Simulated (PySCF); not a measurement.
**CH₄BrNSi: core binding energies at several levels of theory**

How much do the core binding energies of CH₄BrNSi (`[H]/N=C\[SiH2]Br`) depend on the level of theory, and what does each level cost?

Programs: PySCF 2.14.0, with density-fitted response routines of our own. Each step states its level of theory. These are calculated values for one molecule in the gas phase, unless marked as measured. Atoms count from 0, in the outputs and in this text.

## Step 1: The molecule as given

8 atoms, charge 0, multiplicity 1; geometry from: GFN2-xTB. The atoms were then displaced at random by about 0.01 Å, so the start is not that level's minimum.

Bonds of the start (Å): N0–C1 1.26, C1–Si2 1.92, Si2–Br3 2.23, N0–H4 1.04, C1–H5 1.08, Si2–H6 1.43, Si2–H7 1.44.

## Step 2: Optimising the geometry at PBE0-D3(BJ)/def2-SVP

What the job is given:

```
{"job": {"xc": "PBE0", "basis": "def2-SVP", "d3": "d3bj", "grid": 1, "shake": 0.01, "kind": "geom"}, "charge": 0, "multiplicity": 1}
N      1.870860     0.060930     0.012010
C      0.807610    -0.623700    -0.007710
Si    -1.034000    -0.071680    -0.017170
Br    -0.923610     2.150750     0.002430
H      1.699850     1.091300     0.008420
H      0.987750    -1.689050    -0.020000
H     -1.676380    -0.464930    -1.235910
H     -1.676940    -0.472750     1.205450
```

Launch:

```bash
OMP_NUM_THREADS=1 python probes_run.py task.json out
```

This one command runs all jobs of the session in turn.

What it wrote:

```text
step   0  E = -2957.92094915  max force = 0.033793
step   1  E = -2957.92572222  max force = 0.004892
step   2  E = -2957.92576493  max force = 0.002807
step   3  E = -2957.92585348  max force = 0.001247
step   4  E = -2957.92586887  max force = 0.001237
step   5  E = -2957.92588964  max force = 0.000302
step   6  E = -2957.92589150  max force = 0.000104
optimisation converged
```

Wall time 44 s (1 thread of Arm Neoverse N1, shared host); peak memory 0.41 GiB.

The steps of the relaxation:

| step | energy from step 0 (eV) | largest force component (eV/Å) |
| --- | --- | --- |
| 0 | 0.0000 | 1.7377 |
| 1 | -0.1299 | 0.2516 |
| 2 | -0.1310 | 0.1443 |
| 3 | -0.1335 | 0.0641 |
| 4 | -0.1339 | 0.0636 |
| 5 | -0.1344 | 0.0155 |
| 6 | -0.1345 | 0.0053 |

Distances of close pairs at the start and the end, largest changes first:

| bond | before (Å) | after (Å) | change (Å) |
| --- | --- | --- | --- |
| Si2–H6 | 1.433 | 1.490 | +0.057 |
| Si2–H7 | 1.438 | 1.490 | +0.052 |
| C1–H5 | 1.081 | 1.108 | +0.028 |
| C1–Si2 | 1.923 | 1.900 | -0.023 |
| N0–H4 | 1.044 | 1.031 | -0.014 |
| N0–C1 | 1.265 | 1.269 | +0.004 |
| Si2–Br3 | 2.225 | 2.229 | +0.003 |

The end geometry stands in the next job.

```csv
at the end point,value
point group (found at 0.08 Å tolerance),Cs
"rotational constants (GHz, main isotopes)","6.668, 2.015, 1.576"
dipole moment (D),1.86
```

## Step 3: Core holes by ΔSCF: SCAN, X2C

What the job is given:

```
{"job": {"kind": "xps"}, "charge": 0, "multiplicity": 1}
N      1.786363     0.814046     0.476097
C      0.722857     0.122129     0.458110
Si    -1.062581     0.770700     0.473696
Br    -0.922766     2.994808     0.504857
H      1.561801     1.819869     0.498415
H      0.843493    -0.979431     0.431340
H     -1.803962     0.344938    -0.746654
H     -1.792955     0.313832     1.689480
```

With the program's defaults for keys left out, this is: delta-SCF UKS SCAN, pcX-2 on the ionised atom, pcseg-1 elsewhere, spin-free X2C.

What it wrote:

```text
ground state, core basis on atom 0 (N), 124 functions
  cycle   1  E = -2983.91913314  |g| = 3.79e-01
  cycle   2  E = -2983.81257833  |g| = 7.50e-01
  cycle   3  E = -2983.95088325  |g| = 1.62e-01
  cycle   4  E = -2983.95702897  |g| = 3.68e-02
  cycle   5  E = -2983.95740150  |g| = 8.55e-03
  cycle   6  E = -2983.95742191  |g| = 2.30e-03
  cycle   7  E = -2983.95742195  |g| = 9.11e-04
  cycle   8  E = -2983.95741836  |g| = 2.77e-04
  E(ground) = -2984.13576519 Eh
hole in N 1s of atom 0
  cycle   1  E = -2968.35716701  |g| = 1.85e+00
  cycle   2  E = -2965.93779030  |g| = 2.55e+00
  cycle   3  E = -2968.66272048  |g| = 7.56e-01
  cycle   4  E = -2968.94917165  |g| = 5.07e-01
  cycle   5  E = -2969.05079627  |g| = 2.13e-01
  cycle   6  E = -2969.06972039  |g| = 2.71e-02
  cycle   7  E = -2969.07010628  |g| = 1.45e-02
  cycle   8  E = -2969.07025677  |g| = 4.55e-03
  cycle   9  E = -2969.07027444  |g| = 2.11e-03
  cycle  10  E = -2969.07027790  |g| = 7.08e-04
  cycle  11  E = -2969.07027846  |g| = 2.80e-04
  E(ion) = -2969.24789663 Eh   <S^2> = 0.7820   hole on atom = 1.000   binding energy = 405.120 eV
ground state, core basis on atom 1 (C), 124 functions
  cycle   1  E = -2983.94824830  |g| = 5.81e-02
  cycle   2  E = -2983.94795883  |g| = 4.01e-02
  cycle   3  E = -2983.94770288  |g| = 5.11e-02
  cycle   4  E = -2983.94832949  |g| = 3.76e-03
  cycle   5  E = -2983.94833107  |g| = 5.67e-04
  cycle   6  E = -2983.94833072  |g| = 8.66e-05
  E(ground) = -2984.12772404 Eh
hole in C 1s of atom 1
  cycle   1  E = -2972.64751325  |g| = 1.50e+00
  cycle   2  E = -2970.07371137  |g| = 2.33e+00
  cycle   3  E = -2972.82657877  |g| = 7.73e-01
  cycle   4  E = -2973.07815667  |g| = 5.67e-01
  cycle   5  E = -2973.18898981  |g| = 2.49e-01
  cycle   6  E = -2973.21683373  |g| = 6.10e-02
  cycle   7  E = -2973.21930303  |g| = 1.91e-02
  cycle   8  E = -2973.21976733  |g| = 9.27e-03
  cycle   9  E = -2973.21998167  |g| = 7.35e-03
  cycle  10  E = -2973.22018399  |g| = 4.82e-03
  cycle  11  E = -2973.22027493  |g| = 2.44e-03
  cycle  12  E = -2973.22028010  |g| = 1.24e-03
  cycle  13  E = -2973.22028564  |g| = 4.62e-04
  E(ion) = -2973.39829335 Eh   <S^2> = 0.8584   hole on atom = 1.000   binding energy = 291.963 eV
ground state, core basis on atom 2 (Si), 135 functions
  cycle   1  E = -2984.03787485  |g| = 2.88e-01
  cycle   2  E = -2984.03769968  |g| = 4.95e-02
  cycle   3  E = -2984.03632689  |g| = 8.48e-02
  cycle   4  E = -2984.03800534  |g| = 2.12e-02
  cycle   5  E = -2984.03810260  |g| = 3.01e-03
  cycle   6  E = -2984.03809723  |g| = 2.49e-04
  E(ground) = -2984.17804004 Eh
hole in Si 1s of atom 2
  cycle   1  E = -2915.06341319  |g| = 4.35e+00
  cycle   2  E = -2914.22458777  |g| = 2.56e+00
  cycle   3  E = -2914.56979653  |g| = 1.57e+00
  cycle   4  E = -2915.92486303  |g| = 6.40e-01
  cycle   5  E = -2916.04699848  |g| = 3.86e-01
  cycle   6  E = -2916.12396759  |g| = 7.37e-02
  cycle   7  E = -2916.12725708  |g| = 1.79e-02
  cycle   8  E = -2916.12744168  |g| = 8.25e-03
  cycle   9  E = -2916.12748314  |g| = 1.97e-03
  cycle  10  E = -2916.12748449  |g| = 5.78e-04
  cycle  11  E = -2916.12748401  |g| = 2.91e-04
  E(ion) = -2916.27327546 Eh   <S^2> = 0.7528   hole on atom = 1.000   binding energy = 1847.783 eV
hole in Si 2p of atom 2
  cycle   1  E = -2979.72181185  |g| = 1.23e+00
  cycle   2  E = -2978.85894412  |g| = 1.62e+00
  cycle   3  E = -2979.69578995  |g| = 8.01e-01
  cycle   4  E = -2980.01547291  |g| = 2.75e-01
  cycle   5  E = -2980.03960852  |g| = 1.35e-01
  cycle   6  E = -2980.05082141  |g| = 2.21e-02
  cycle   7  E = -2980.05109471  |g| = 5.46e-03
  cycle   8  E = -2980.05110857  |g| = 3.20e-03
  cycle   9  E = -2980.05111668  |g| = 6.02e-04
  cycle  10  E = -2980.05111389  |g| = 2.29e-04
  E(ion) = -2980.20105154 Eh   <S^2> = 0.7524   hole on atom = 1.002   binding energy = 108.219 eV
  2p3/2 = 107.945 eV   2p1/2 = 108.573 eV
```

Wall time 28 s (1 thread of Arm Neoverse N1, shared host); peak memory 0.41 GiB.

The holes in one table. −ε is the ground-state orbital energy:

```csv
hole,stands for,environment,ΔSCF (eV; 2p as the shell's mean),−ε (eV),⟨S²⟩
N1s on N0,N0,imine nitrogen,405.12,386.3,0.782
C1s on C1,C1,C=N carbon,291.96 (doubtful),275.1,0.858
Si1s on Si2,Si2,"silicon bonded to C, Br, 2 H",1847.78,1794.7,0.753
Si2p on Si2,Si2,"silicon bonded to C, Br, 2 H",108.15,97.5,0.752
```

Doubtful: the ion did not converge, its hole moved, or its ⟨S²⟩ is well above 0.75.

With the spin-orbit splitting: Si2 2p3/2 107.94, 2p1/2 108.57 eV. The table gives each 2p level as the mean over the whole 2p shell (two parts 2p3/2, one part 2p1/2), which differs a little from the single hole in the log.

## Step 4: X-ray photoelectron lines: B3LYP, X2C

Same as in step 3 but for these lines:

```diff
@@ -1,2 +1,2 @@
-{"job": {"kind": "xps"}, "charge": 0, "multiplicity": 1}
+{"job": {"kind": "xps", "xc": "B3LYP"}, "charge": 0, "multiplicity": 1}
 N      1.786363     0.814046     0.476097
```

Method: delta-SCF UKS B3LYP, pcX-2 on the ionised atom, pcseg-1 elsewhere, spin-free X2C.

What it wrote:

```text
ground state, core basis on atom 0 (N), 124 functions
  cycle   1  E = -2984.03892914  |g| = 4.02e-01
  cycle   2  E = -2983.94170414  |g| = 7.51e-01
  cycle   3  E = -2984.07932366  |g| = 1.07e-01
  cycle   4  E = -2984.08183697  |g| = 3.30e-02
  cycle   5  E = -2984.08211603  |g| = 5.06e-03
  cycle   6  E = -2984.08212208  |g| = 1.02e-03
  cycle   7  E = -2984.08212483  |g| = 2.65e-04
  E(ground) = -2984.08418179 Eh
hole in N 1s of atom 0
  cycle   1  E = -2968.48996347  |g| = 1.86e+00
  cycle   2  E = -2966.39318270  |g| = 2.46e+00
  cycle   3  E = -2968.86754704  |g| = 6.98e-01
  cycle   4  E = -2969.13060133  |g| = 3.85e-01
  cycle   5  E = -2969.18507560  |g| = 1.59e-01
  cycle   6  E = -2969.19476385  |g| = 2.09e-02
  cycle   7  E = -2969.19502717  |g| = 6.19e-03
  cycle   8  E = -2969.19505877  |g| = 2.22e-03
  cycle   9  E = -2969.19506325  |g| = 1.20e-03
  cycle  10  E = -2969.19506525  |g| = 4.47e-04
  E(ion) = -2969.19720560 Eh   <S^2> = 0.7669   hole on atom = 1.000   binding energy = 405.095 eV
ground state, core basis on atom 1 (C), 124 functions
  cycle   1  E = -2984.07327792  |g| = 4.71e-02
  cycle   2  E = -2984.07282622  |g| = 5.12e-02
  cycle   3  E = -2984.07327318  |g| = 2.61e-02
  cycle   4  E = -2984.07342145  |g| = 4.77e-03
  cycle   5  E = -2984.07342704  |g| = 1.61e-04
  E(ground) = -2984.07539884 Eh
hole in C 1s of atom 1
  cycle   1  E = -2972.77785831  |g| = 1.51e+00
  cycle   2  E = -2970.41813536  |g| = 2.27e+00
  cycle   3  E = -2973.01580149  |g| = 7.21e-01
  cycle   4  E = -2973.25316143  |g| = 4.56e-01
  cycle   5  E = -2973.32426689  |g| = 1.91e-01
  cycle   6  E = -2973.34006578  |g| = 3.85e-02
  cycle   7  E = -2973.34092322  |g| = 1.18e-02
  cycle   8  E = -2973.34106113  |g| = 3.95e-03
  cycle   9  E = -2973.34109912  |g| = 2.42e-03
  cycle  10  E = -2973.34112726  |g| = 1.10e-03
  cycle  11  E = -2973.34113261  |g| = 3.08e-04
  E(ion) = -2973.34328351 Eh   <S^2> = 0.7817   hole on atom = 1.000   binding energy = 292.036 eV
ground state, core basis on atom 2 (Si), 135 functions
  cycle   1  E = -2984.13635417  |g| = 1.65e-01
  cycle   2  E = -2984.13638405  |g| = 4.21e-02
  cycle   3  E = -2984.13636030  |g| = 3.49e-02
  cycle   4  E = -2984.13657219  |g| = 1.46e-02
  cycle   5  E = -2984.13661839  |g| = 2.51e-03
  cycle   6  E = -2984.13662310  |g| = 1.22e-04
  E(ground) = -2984.14023865 Eh
hole in Si 1s of atom 2
  cycle   1  E = -2915.19863172  |g| = 4.39e+00
  cycle   2  E = -2914.90152654  |g| = 2.33e+00
  cycle   3  E = -2915.34554310  |g| = 1.26e+00
  cycle   4  E = -2916.10929567  |g| = 6.01e-01
  cycle   5  E = -2916.24632946  |g| = 2.63e-01
  cycle   6  E = -2916.28092755  |g| = 4.50e-02
  cycle   7  E = -2916.28211258  |g| = 9.45e-03
  cycle   8  E = -2916.28216269  |g| = 3.16e-03
  cycle   9  E = -2916.28216870  |g| = 5.53e-04
  cycle  10  E = -2916.28216996  |g| = 2.09e-04
  E(ion) = -2916.28578202 Eh   <S^2> = 0.7520   hole on atom = 1.000   binding energy = 1846.414 eV
hole in Si 2p of atom 2
  cycle   1  E = -2979.82732411  |g| = 1.23e+00
  cycle   2  E = -2979.40470755  |g| = 1.36e+00
  cycle   3  E = -2979.97812565  |g| = 5.83e-01
  cycle   4  E = -2980.14264632  |g| = 2.02e-01
  cycle   5  E = -2980.15657898  |g| = 8.66e-02
  cycle   6  E = -2980.16088144  |g| = 1.07e-02
  cycle   7  E = -2980.16094760  |g| = 1.96e-03
  cycle   8  E = -2980.16094913  |g| = 9.59e-04
  cycle   9  E = -2980.16095098  |g| = 2.01e-04
  E(ion) = -2980.16461392 Eh   <S^2> = 0.7531   hole on atom = 1.002   binding energy = 108.182 eV
  2p3/2 = 107.903 eV   2p1/2 = 108.527 eV
```

It took 41 s on 1 thread of Arm Neoverse N1, shared host; peak memory 0.54 GiB.

Binding energies by hole, beside the orbital energy of the ground state; the difference holds orbital relaxation and, for a density functional, its self-interaction error:

```csv
hole,stands for,environment,ΔSCF (eV; 2p as the shell's mean),−ε (eV),⟨S²⟩
N1s on N0,N0,imine nitrogen,405.10,390.1,0.767
C1s on C1,C1,C=N carbon,292.04,278.5,0.782
Si1s on Si2,Si2,"silicon bonded to C, Br, 2 H",1846.41,1804.3,0.752
Si2p on Si2,Si2,"silicon bonded to C, Br, 2 H",108.11,100.1,0.753
```

With the spin-orbit splitting: Si2 2p3/2 107.90, 2p1/2 108.53 eV. The table gives each 2p level as the mean over the whole 2p shell (two parts 2p3/2, one part 2p1/2), which differs a little from the single hole in the log.

## Step 5: X-ray photoelectron lines: PBE0, X2C

Same as in step 4 but for these lines:

```diff
@@ -1,2 +1,2 @@
-{"job": {"kind": "xps", "xc": "B3LYP"}, "charge": 0, "multiplicity": 1}
+{"job": {"kind": "xps", "xc": "PBE0"}, "charge": 0, "multiplicity": 1}
 N      1.786363     0.814046     0.476097
```

Method: delta-SCF UKS PBE0, pcX-2 on the ionised atom, pcseg-1 elsewhere, spin-free X2C.

What it wrote:

```text
ground state, core basis on atom 0 (N), 124 functions
  cycle   1  E = -2983.45271592  |g| = 3.67e-01
  cycle   2  E = -2983.38718612  |g| = 6.43e-01
  cycle   3  E = -2983.48787463  |g| = 8.47e-02
  cycle   4  E = -2983.48943105  |g| = 2.88e-02
  cycle   5  E = -2983.48964420  |g| = 3.85e-03
  cycle   6  E = -2983.48964720  |g| = 8.48e-04
  cycle   7  E = -2983.48964875  |g| = 2.07e-04
  E(ground) = -2983.49109041 Eh
hole in N 1s of atom 0
  cycle   1  E = -2967.91336336  |g| = 1.86e+00
  cycle   2  E = -2966.15846755  |g| = 2.31e+00
  cycle   3  E = -2968.33903631  |g| = 6.51e-01
  cycle   4  E = -2968.57328188  |g| = 3.27e-01
  cycle   5  E = -2968.61271267  |g| = 1.37e-01
  cycle   6  E = -2968.61998353  |g| = 1.70e-02
  cycle   7  E = -2968.62017255  |g| = 5.11e-03
  cycle   8  E = -2968.62020434  |g| = 1.99e-03
  cycle   9  E = -2968.62020818  |g| = 1.21e-03
  cycle  10  E = -2968.62021341  |g| = 6.18e-04
  cycle  11  E = -2968.62021325  |g| = 1.34e-04
  E(ion) = -2968.62172764 Eh   <S^2> = 0.7729   hole on atom = 1.000   binding energy = 404.616 eV
ground state, core basis on atom 1 (C), 124 functions
  cycle   1  E = -2983.48105462  |g| = 6.36e-02
  cycle   2  E = -2983.48052083  |g| = 5.65e-02
  cycle   3  E = -2983.48094509  |g| = 3.64e-02
  cycle   4  E = -2983.48124546  |g| = 2.21e-03
  cycle   5  E = -2983.48124546  |g| = 1.45e-04
  E(ground) = -2983.48260757 Eh
hole in C 1s of atom 1
  cycle   1  E = -2972.20428062  |g| = 1.51e+00
  cycle   2  E = -2970.04163304  |g| = 2.16e+00
  cycle   3  E = -2972.45824232  |g| = 7.02e-01
  cycle   4  E = -2972.69724814  |g| = 4.04e-01
  cycle   5  E = -2972.75354790  |g| = 1.75e-01
  cycle   6  E = -2972.76712230  |g| = 3.11e-02
  cycle   7  E = -2972.76771535  |g| = 1.13e-02
  cycle   8  E = -2972.76787753  |g| = 4.89e-03
  cycle   9  E = -2972.76795645  |g| = 3.29e-03
  cycle  10  E = -2972.76802197  |g| = 1.43e-03
  cycle  11  E = -2972.76802861  |g| = 3.71e-04
  E(ion) = -2972.76954860 Eh   <S^2> = 0.8000   hole on atom = 1.000   binding energy = 291.517 eV
ground state, core basis on atom 2 (Si), 135 functions
  cycle   1  E = -2983.54331893  |g| = 2.09e-01
  cycle   2  E = -2983.54332067  |g| = 3.55e-02
  cycle   3  E = -2983.54321520  |g| = 3.80e-02
  cycle   4  E = -2983.54351326  |g| = 1.15e-02
  cycle   5  E = -2983.54354003  |g| = 1.63e-03
  cycle   6  E = -2983.54354000  |g| = 8.42e-05
  E(ground) = -2983.54640344 Eh
hole in Si 1s of atom 2
  cycle   1  E = -2914.63565858  |g| = 4.39e+00
  cycle   2  E = -2914.59418924  |g| = 2.14e+00
  cycle   3  E = -2915.00676154  |g| = 1.10e+00
  cycle   4  E = -2915.59241641  |g| = 5.14e-01
  cycle   5  E = -2915.69727730  |g| = 2.02e-01
  cycle   6  E = -2915.71794229  |g| = 3.19e-02
  cycle   7  E = -2915.71854357  |g| = 6.11e-03
  cycle   8  E = -2915.71856313  |g| = 2.03e-03
  cycle   9  E = -2915.71856608  |g| = 4.45e-04
  E(ion) = -2915.72140871 Eh   <S^2> = 0.7521   hole on atom = 1.000   binding energy = 1845.612 eV
hole in Si 2p of atom 2
  cycle   1  E = -2979.24631797  |g| = 1.22e+00
  cycle   2  E = -2978.96589284  |g| = 1.22e+00
  cycle   3  E = -2979.43491632  |g| = 5.16e-01
  cycle   4  E = -2979.56584961  |g| = 1.70e-01
  cycle   5  E = -2979.57602124  |g| = 6.93e-02
  cycle   6  E = -2979.57875270  |g| = 7.63e-03
  cycle   7  E = -2979.57878635  |g| = 1.38e-03
  cycle   8  E = -2979.57878800  |g| = 7.68e-04
  cycle   9  E = -2979.57878787  |g| = 2.18e-04
  E(ion) = -2979.58167351 Eh   <S^2> = 0.7539   hole on atom = 1.002   binding energy = 107.886 eV
  2p3/2 = 107.609 eV   2p1/2 = 108.230 eV
```

Run time: 39 s. Hardware: 1 thread of Arm Neoverse N1, shared host; peak memory 0.52 GiB.

The holes in one table. −ε is the ground-state orbital energy:

```csv
hole,stands for,environment,ΔSCF (eV; 2p as the shell's mean),−ε (eV),⟨S²⟩
N1s on N0,N0,imine nitrogen,404.62,392.0,0.773
C1s on C1,C1,C=N carbon,291.52,279.9,0.800
Si1s on Si2,Si2,"silicon bonded to C, Br, 2 H",1845.61,1808.0,0.752
Si2p on Si2,Si2,"silicon bonded to C, Br, 2 H",107.82,100.9,0.754
```

With the spin-orbit splitting: Si2 2p3/2 107.61, 2p1/2 108.23 eV. The table gives each 2p level as the mean over the whole 2p shell (two parts 2p3/2, one part 2p1/2), which differs a little from the single hole in the log.

## Step 6: X-ray photoelectron lines: PBE, X2C

Same as in step 5 but for these lines:

```diff
@@ -1,2 +1,2 @@
-{"job": {"kind": "xps", "xc": "PBE0"}, "charge": 0, "multiplicity": 1}
+{"job": {"kind": "xps", "xc": "PBE"}, "charge": 0, "multiplicity": 1}
 N      1.786363     0.814046     0.476097
```

Method: delta-SCF UKS PBE, pcX-2 on the ionised atom, pcseg-1 elsewhere, spin-free X2C.

What it wrote:

```text
ground state, core basis on atom 0 (N), 124 functions
  cycle   1  E = -2983.33679825  |g| = 4.02e-01
  cycle   2  E = -2983.15685290  |g| = 9.26e-01
  cycle   3  E = -2983.36990124  |g| = 1.97e-01
  cycle   4  E = -2983.37920091  |g| = 4.81e-02
  cycle   5  E = -2983.37978780  |g| = 1.23e-02
  cycle   6  E = -2983.37984859  |g| = 2.01e-03
  cycle   7  E = -2983.37984854  |g| = 7.39e-04
  cycle   8  E = -2983.37984790  |g| = 2.57e-04
  E(ground) = -2983.38194945 Eh
hole in N 1s of atom 0
  cycle   1  E = -2967.81781413  |g| = 1.87e+00
  cycle   2  E = -2964.59131775  |g| = 2.89e+00
  cycle   3  E = -2968.04967849  |g| = 8.10e-01
  cycle   4  E = -2966.99721126  |g| = 1.22e+00
  cycle   5  E = -2968.47411953  |g| = 2.51e-01
  cycle   6  E = -2968.51747469  |g| = 1.01e-01
  cycle   7  E = -2968.52239147  |g| = 4.22e-02
  cycle   8  E = -2968.52351421  |g| = 1.84e-02
  cycle   9  E = -2968.52371913  |g| = 2.49e-03
  cycle  10  E = -2968.52372401  |g| = 9.59e-04
  cycle  11  E = -2968.52372527  |g| = 2.81e-04
  E(ion) = -2968.52593347 Eh   <S^2> = 0.7664   hole on atom = 1.000   binding energy = 404.253 eV
ground state, core basis on atom 1 (C), 124 functions
  cycle   1  E = -2983.37070901  |g| = 7.84e-02
  cycle   2  E = -2983.36863444  |g| = 9.95e-02
  cycle   3  E = -2983.36986229  |g| = 6.89e-02
  cycle   4  E = -2983.37096082  |g| = 9.61e-03
  cycle   5  E = -2983.37098964  |g| = 3.81e-04
  cycle   6  E = -2983.37098998  |g| = 1.75e-04
  E(ground) = -2983.37297730 Eh
hole in C 1s of atom 1
  cycle   1  E = -2972.10933941  |g| = 1.52e+00
  cycle   2  E = -2969.07061656  |g| = 2.57e+00
  cycle   3  E = -2972.24116065  |g| = 8.14e-01
  cycle   4  E = -2972.46278126  |g| = 7.00e-01
  cycle   5  E = -2972.63216675  |g| = 2.87e-01
  cycle   6  E = -2972.66791754  |g| = 9.09e-02
  cycle   7  E = -2972.67342373  |g| = 2.11e-02
  cycle   8  E = -2972.67375359  |g| = 4.75e-03
  cycle   9  E = -2972.67377070  |g| = 1.67e-03
  cycle  10  E = -2972.67377394  |g| = 7.33e-04
  cycle  11  E = -2972.67377571  |g| = 3.51e-04
  E(ion) = -2972.67598892 Eh   <S^2> = 0.7763   hole on atom = 1.000   binding energy = 291.080 eV
ground state, core basis on atom 2 (Si), 135 functions
  cycle   1  E = -2983.43352310  |g| = 2.68e-01
  cycle   2  E = -2983.43326423  |g| = 5.68e-02
  cycle   3  E = -2983.43203287  |g| = 8.71e-02
  cycle   4  E = -2983.43355205  |g| = 3.40e-02
  cycle   5  E = -2983.43380970  |g| = 5.81e-03
  cycle   6  E = -2983.43381945  |g| = 3.88e-04
  E(ground) = -2983.43779342 Eh
hole in Si 1s of atom 2
  cycle   1  E = -2914.56364781  |g| = 4.42e+00
  cycle   2  E = -2913.06741745  |g| = 2.91e+00
  cycle   3  E = -2913.43635305  |g| = 1.88e+00
  cycle   4  E = -2915.38819698  |g| = 7.42e-01
  cycle   5  E = -2915.47679278  |g| = 5.84e-01
  cycle   6  E = -2915.64897623  |g| = 1.04e-01
  cycle   7  E = -2915.65562087  |g| = 2.72e-02
  cycle   8  E = -2915.65608447  |g| = 1.10e-02
  cycle   9  E = -2915.65615983  |g| = 1.94e-03
  cycle  10  E = -2915.65616141  |g| = 7.40e-04
  cycle  11  E = -2915.65616151  |g| = 9.25e-05
  E(ion) = -2915.66011513 Eh   <S^2> = 0.7516   hole on atom = 1.000   binding energy = 1844.325 eV
hole in Si 2p of atom 2
  cycle   1  E = -2979.14961832  |g| = 1.23e+00
  cycle   2  E = -2977.77537881  |g| = 1.94e+00
  cycle   3  E = -2979.00198016  |g| = 9.53e-01
  cycle   4  E = -2979.43528543  |g| = 3.31e-01
  cycle   5  E = -2979.46232925  |g| = 1.95e-01
  cycle   6  E = -2979.48475310  |g| = 3.69e-02
  cycle   7  E = -2979.48551408  |g| = 9.53e-03
  cycle   8  E = -2979.48555199  |g| = 4.94e-03
  cycle   9  E = -2979.48556829  |g| = 6.51e-04
  cycle  10  E = -2979.48556785  |g| = 2.27e-04
  E(ion) = -2979.48957905 Eh   <S^2> = 0.7523   hole on atom = 1.002   binding energy = 107.436 eV
  2p3/2 = 107.143 eV   2p1/2 = 107.775 eV
```

Run time: 19 s. Hardware: 1 thread of Arm Neoverse N1, shared host; peak memory 0.52 GiB.

The holes in one table. −ε is the ground-state orbital energy:

```csv
hole,stands for,environment,ΔSCF (eV; 2p as the shell's mean),−ε (eV),⟨S²⟩
N1s on N0,N0,imine nitrogen,404.25,381.0,0.766
C1s on C1,C1,C=N carbon,291.08,270.6,0.776
Si1s on Si2,Si2,"silicon bonded to C, Br, 2 H",1844.32,1784.7,0.752
Si2p on Si2,Si2,"silicon bonded to C, Br, 2 H",107.35,95.3,0.752
```

With the spin-orbit splitting: Si2 2p3/2 107.14, 2p1/2 107.77 eV. The table gives each 2p level as the mean over the whole 2p shell (two parts 2p3/2, one part 2p1/2), which differs a little from the single hole in the log.

(Continued in part 2 of 2.)
